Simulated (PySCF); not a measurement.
# A log of run times: single point runs on Neoverse N1 cores

All times were clocked for whole runs of PySCF 2.14.0, start-up included, one run at a time with no other job on the machine: an Arm Neoverse N1 node (56 of its 64 cores). Times and memory are rounded to two significant figures, and ratios are formed from the unrounded values. A row is a single run, so small differences between rows aren't established.

| system | level | atoms | basis functions | basis | typed settings | variables | threads | wall time | CPU time | host memory (GiB) |
| --- | --- | --- | --- | --- | --- | --- | --- | --- | --- | --- |
| C3F8 (fluoroalkane series) | HF with gradient | 11 | 55 | sto-3g | forces; max_memory=40000 | OMP_NUM_THREADS=1 OPENBLAS_NUM_THREADS=1 OPENBLAS_CORETYPE=ARMV8 | 1 | 7.9 s | 7.9 s | 0.12 |
| C4H4Se, SMILES c1cc[se]c1 | PBE with gradient, density fitting | 9 | 103 | cc-pvdz | forces; density fitting; max_memory=40000 | OMP_NUM_THREADS=2 OPENBLAS_NUM_THREADS=1 OPENBLAS_CORETYPE=ARMV8 | 2 | 14 s | 26 s | 0.91 |
| C4H4O, SMILES c1ccoc1 | PBE0 with gradient, density fitting | 9 | 395 | cc-pvqz | forces; density fitting; max_memory=40000 | OMP_NUM_THREADS=24 OPENBLAS_NUM_THREADS=1 OPENBLAS_CORETYPE=ARMV8 | 24 | 17 s | 3.8 min | 3.6 |
| C4H4Se, SMILES c1cc[se]c1 | PBE with gradient | 9 | 335 | aug-cc-pvtz | forces; max_memory=40000 | OMP_NUM_THREADS=56 OPENBLAS_NUM_THREADS=1 OPENBLAS_CORETYPE=ARMV8 | 56 | 30 s | 20 min | 15 |
| H12N4 (ammonia cluster) | wB97X-V | 16 | 116 | cc-pvdz | max_memory=40000 | OMP_NUM_THREADS=56 OPENBLAS_NUM_THREADS=1 OPENBLAS_CORETYPE=ARMV8 | 56 | 51 s | 37 min | 0.87 |
| C26H28 (polyene series) | HF, density fitting | 54 | 504 | def2-svp | density fitting; max_memory=40000 | OMP_NUM_THREADS=8 OPENBLAS_NUM_THREADS=1 OPENBLAS_CORETYPE=ARMV8 | 8 | 110 s | 8.1 min | 4.9 |

Functionals ending in -V hold the non-local VV10 term, a sum over pairs of grid points whose cost follows the grid and not the basis.

The rows are different systems and settings, so they are no series in one variable.

**Question.** How long does this run take? system: C2H2F2, SMILES C=C(F)F; level: B3LYP with gradient, density fitting; atoms: 6; basis functions: 230; basis: aug-cc-pvtz; typed settings: forces; density fitting; max_memory=40000; variables: OMP_NUM_THREADS=4 OPENBLAS_NUM_THREADS=1 OPENBLAS_CORETYPE=ARMV8; threads: 4.

**Answer.** 13 s, with 45 s of CPU time and 2.0 GiB of host memory.
